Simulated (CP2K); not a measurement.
# InN2H5 (SMILES [NH2][InH][NH2]): revPBE-D3(BJ)/TZV2P-MOLOPT-PBE-GTH (core potential)

What is the energy change on altering one bond length of InN2H5 at revPBE-D3(BJ)/TZV2P-MOLOPT-PBE-GTH (core potential)? 

Program for the calculation: CP2K 2026.2.

6 further runs of the same task are left out: 3 that didn't finish, 3 set aside as unsound or not needed. Runs told in other sessions of the task aren't counted.

### Step 1. The molecule

The species is InN2H5 (8 atoms), meant as a singlet with charge 0. SMILES: `[NH2][InH][NH2]`. The coordinates come from a PBE0-D4/def2-TZVP relaxation.

Bond lengths: N1–In2 2.018 Å, In2–N3 2.018 Å, N1–H4 1.008 Å, N1–H5 1.008 Å, In2–H6 1.703 Å, N3–H7 1.008 Å, N3–H8 1.008 Å. Angles: N1–In2–N3 112.7°, N1–In2–H6 123.6°, N3–In2–H6 123.6°, In2–N1–H4 119.3°, In2–N1–H5 119.7°, In2–N3–H7 119.7°, In2–N3–H8 119.3°, H4–N1–H5 109.6°, H7–N3–H8 109.6°.

### Step 2. A single-point energy at revPBE-D3(BJ)/TZV2P-MOLOPT-PBE-GTH (core potential)

calc.inp

```
&global
    project calc
    run_type ENERGY
    print_level MEDIUM
&end global

&force_eval
    method QS
    &dft
        basis_set_file_name BASIS_MOLOPT_UZH
        potential_file_name POTENTIAL_UZH
        &qs
            method GPW
            eps_default 1.0E-10
        &end qs
        &mgrid
            cutoff 400
            rel_cutoff 50
            ngrids 4
        &end mgrid
        &poisson
            periodic NONE
            poisson_solver MULTIPOLE
        &end poisson
        &scf
            scf_guess ATOMIC
            eps_scf 1.0E-06
            max_scf 100
            added_mos 5
            &diagonalization
                algorithm STANDARD
            &end diagonalization
            &mixing
                method BROYDEN_MIXING
                alpha 0.3
                nbuffer 8
            &end mixing
        &end scf
        &xc
            &xc_functional
                &pbe
                    parametrization REVPBE
                &end pbe
            &end xc_functional
            &vdw_potential
                potential_type PAIR_POTENTIAL
                &pair_potential
                    type DFTD3(BJ)
                    parameter_file_name dftd3.dat
                    reference_functional revPBE
                    r_cutoff 15
                &end pair_potential
            &end vdw_potential
        &end xc
        &print
            &moments
                periodic F
                reference COM
                max_moment 1
            &end moments
            &mo ON
                energies T
                occupation_numbers T
                ndigits 6
                &each
                    qs_scf 0
                &end each
                add_last NUMERIC
            &end mo
            &hirshfeld OFF
            &end hirshfeld
        &end print
    &end dft
    &subsys
        &cell
            abc 10.1 10.8 10
            periodic NONE
        &end cell
        &coord
            UNIT bohr
            N     -1.8324674     1.6213850    -2.1297213
            In     0.4686521     1.0673173     0.8607702
            N      1.4034996    -2.5987514     1.3409497
            H     -2.8007631     0.1451310    -2.8470614
            H     -2.9067767     3.1921254    -2.2143811
            H      1.5098912     3.4377898     2.7731731
            H      2.9685708    -3.0513408     2.3277646
            H      1.1895826    -3.8136563    -0.1114938
        &end coord
        &topology
            &center_coordinates
            &end center_coordinates
        &end topology
        &kind N
            basis_set TZV2P-MOLOPT-PBE-GTH-q5
            potential GTH-PBE-q5
        &end kind
        &kind In
            basis_set TZV2P-MOLOPT-PBE-GTH-q13
            potential GTH-PBE-q13
        &end kind
        &kind H
            basis_set TZV2P-MOLOPT-PBE-GTH-q1
            potential GTH-PBE-q1
        &end kind
    &end subsys
&end force_eval
```

Started as:

```bash
OMP_NUM_THREADS=1 cp2k.psmp calc.inp > calc.out
```

Output (excerpt; [...] marks lines left out):

```text
CP2K| version string:                                       CP2K version 2026.2
[...]
 GLOBAL| Method name                                                        CP2K
[...]
 GLOBAL| Run type                                                         ENERGY
[...]
 DFT| Spin restricted Kohn-Sham (RKS) calculation                            RKS
 DFT| Multiplicity                                                             1
[...]
 DFT| Charge                                                                   0
[...]
 FUNCTIONAL| PBE:
[...]
 QS| Method:                                                                 GPW
[...]
 QS| Density cutoff [a.u.]:                                                200.0
[...]
 QS| Relative density cutoff [a.u.]:                                        25.0
[...]
                             - Atoms:                                          8
[...]
                             - Spherical basis functions:                    169
[...]
 Number of electrons:                                                         28
[...]
     1 NoMix/Diag. 0.30E+00    1.5     1.47852188       -78.7873195945 -7.88E+01
[...]
    24 Broy./Diag. 0.30E+00    2.0     0.00000058       -79.2101516315  9.67E-07
  *** SCF run converged in    24 steps ***
[...]
  Overlap energy of the core charge distribution:               0.00000050387328
  Self energy of the core charge distribution:               -146.68879822087075
  Core Hamiltonian energy:                                     45.40639473033686
  Hartree energy:                                              36.45052888355765
  Exchange-correlation energy:                                -14.36793701051619
  Dispersion energy:                                           -0.01034051787442
  Total energy:                                               -79.21015163149357
[...]
                     Mulliken Population Analysis
 #  Atom  Element  Kind  Atomic population                           Net charge
       1     N        1          5.484049                             -0.484049
       2     In       2         12.222898                              0.777102
       3     N        1          5.484306                             -0.484306
       4     H        3          0.919417                              0.080583
       5     H        3          0.924577                              0.075423
       6     H        3          1.120236                             -0.120236
       7     H        3          0.924555                              0.075445
       8     H        3          0.919962                              0.080038
 # Total charge                             28.000000                 -0.000000
[...]
  Dipole moment [Debye]
    X= -0.7767995E-01 Y= -0.1519737E+00 Z= -0.1168134E+00  Total=      0.2068225
 ENERGY| Total FORCE_EVAL ( QS ) energy [hartree]            -79.210151631493574
[...]
```

Wall time 47 s (1 thread of Arm Neoverse V1, shared host); peak memory 1.5 GiB.

### Step 3. The distorted shape at the same level

run.inp

```
&GLOBAL
  PROJECT run
  RUN_TYPE ENERGY
  PRINT_LEVEL MEDIUM
&END

&FORCE_EVAL
  METHOD Quickstep
  &DFT
    BASIS_SET_FILE_NAME BASIS_MOLOPT_UZH
    POTENTIAL_FILE_NAME POTENTIAL_UZH
    # Quickstep
    &QS
      METHOD GPW
      EPS_DEFAULT 1.0E-10
    &END
    &MGRID
      CUTOFF 400
      REL_CUTOFF 50
      NGRIDS 4
    &END
    # cluster boundary conditions
    &POISSON
      PERIODIC NONE
      POISSON_SOLVER MULTIPOLE
    &END
    &SCF
      SCF_GUESS ATOMIC
      EPS_SCF 1.0E-06
      MAX_SCF 50
      &OT
        MINIMIZER DIIS
        PRECONDITIONER FULL_ALL
      &END
      &OUTER_SCF
        EPS_SCF 1.0E-06
        MAX_SCF 8
      &END
    &END
    # functional
    &XC
      &XC_FUNCTIONAL
        &PBE
          PARAMETRIZATION REVPBE
        &END
      &END
      &VDW_POTENTIAL
        POTENTIAL_TYPE PAIR_POTENTIAL
        &PAIR_POTENTIAL
          TYPE DFTD3(BJ)
          PARAMETER_FILE_NAME dftd3.dat
          REFERENCE_FUNCTIONAL revPBE
          R_CUTOFF 15
        &END
      &END
    &END
    # extra output
    &PRINT
      &MOMENTS
        PERIODIC F
        REFERENCE COM
        MAX_MOMENT 1
      &END
      &MO_CUBES
        NLUMO 1
        NHOMO -1
        WRITE_CUBE F
      &END
      &HIRSHFELD OFF
      &END
    &END
  &END
  # atoms, cell and kinds
  &SUBSYS
    # box in angstrom
    &CELL
      ABC 11.1 10.9 11.2
      PERIODIC NONE
    &END
    &COORD
      N     -1.943841     1.092556    -2.392976
      In     0.248000     0.564800     0.455500
      N      0.742700    -1.375200     0.709600
      H     -2.456241     0.311356    -2.772576
      H     -2.512341     1.923756    -2.437776
      H      0.799000     1.819200     1.467500
      H      1.570900    -1.614700     1.231800
      H      0.629500    -2.018100    -0.059000
    &END
    &TOPOLOGY
      &CENTER_COORDINATES
      &END
    &END
    &KIND N
      BASIS_SET TZV2P-MOLOPT-PBE-GTH-q5
      POTENTIAL GTH-PBE-q5
    &END
    &KIND In
      BASIS_SET TZV2P-MOLOPT-PBE-GTH-q13
      POTENTIAL GTH-PBE-q13
    &END
    &KIND H
      BASIS_SET TZV2P-MOLOPT-PBE-GTH-q1
      POTENTIAL GTH-PBE-q1
    &END
  &END
&END
```

Started as:

```bash
OMP_NUM_THREADS=1 cp2k.psmp -i run.inp -o run.out
```

Output (excerpt; [...] marks lines left out):

```text
CP2K| version string:                                       CP2K version 2026.2
[...]
 GLOBAL| Method name                                                        CP2K
[...]
 GLOBAL| Run type                                                         ENERGY
[...]
 DFT| Spin restricted Kohn-Sham (RKS) calculation                            RKS
 DFT| Multiplicity                                                             1
[...]
 DFT| Charge                                                                   0
[...]
 FUNCTIONAL| PBE:
[...]
 QS| Method:                                                                 GPW
[...]
 QS| Density cutoff [a.u.]:                                                200.0
[...]
 QS| Relative density cutoff [a.u.]:                                        25.0
[...]
                             - Atoms:                                          8
[...]
                             - Spherical basis functions:                    169
[...]
 Number of electrons:                                                         28
[...]
     1 OT DIIS     0.15E+00    1.9     0.22623628       -75.1016427997 -7.51E+01
[...]
    18 OT DIIS     0.15E+00    2.0     0.00000098       -79.0948188618  1.12E-08
  *** SCF run converged in    18 steps ***
[...]
  Overlap energy of the core charge distribution:               0.00000050006141
  Self energy of the core charge distribution:               -146.68879822087075
  Core Hamiltonian energy:                                     45.18393214586474
  Hartree energy:                                              36.65881048456678
  Exchange-correlation energy:                                -14.23987340422056
  Dispersion energy:                                           -0.00889036716729
  Total energy:                                               -79.09481886176569
[...]
  Dipole moment [Debye]
    X=  0.2247525E+01 Y= -0.1022115E+01 Z=  0.2382933E+01  Total=      3.4313927
[...]
 WARNING : did not converge in ot_eigensolver
 number of iterations          299  exceeded maximum
 current gradient / target gradient   1.1133252385352177E-004  /    1.0000000000000001E-005
[...]
 HOMO - LUMO gap [eV] :    0.437874
 ENERGY| Total FORCE_EVAL ( QS ) energy [hartree]            -79.094818861765688
[...]
```

Run time: 7.4 min. Hardware: 1 thread of Arm Neoverse V1, shared host; peak memory 0.97 GiB.

### Step 4. Summary of results

At revPBE-D3(BJ)/TZV2P-MOLOPT-PBE-GTH (core potential):

| quantity | value |
| --- | --- |
| first shape: total energy | -79.21015 Eh |
| first shape: dipole moment | 0.21 D |
| first shape: HOMO energy | -5.36 eV |
| first shape: LUMO energy | -1.11 eV |
| first shape: HOMO–LUMO gap | 4.25 eV |
| first shape: dispersion energy | -27.15 kJ/mol |
| distorted shape: total energy | -79.09482 Eh |
| distorted shape: dipole moment | 3.43 D |
| distorted shape: HOMO energy | -4.29 eV |
| distorted shape: LUMO energy | -3.85 eV |
| distorted shape: HOMO–LUMO gap | 0.44 eV |
| distorted shape: dispersion energy | -23.34 kJ/mol |
| energy change with the N1–In2 bond stretched from 2.018 to 3.633 Å | 3.138 eV |

In words: With the N1–In2 bond stretched from 2.018 to 3.633 Å the energy rises by 3.14 eV (303 kJ/mol). The first shape isn't relaxed at this level, so the change isn't measured from a minimum. A restricted reference can't describe the breaking bond well at this length.
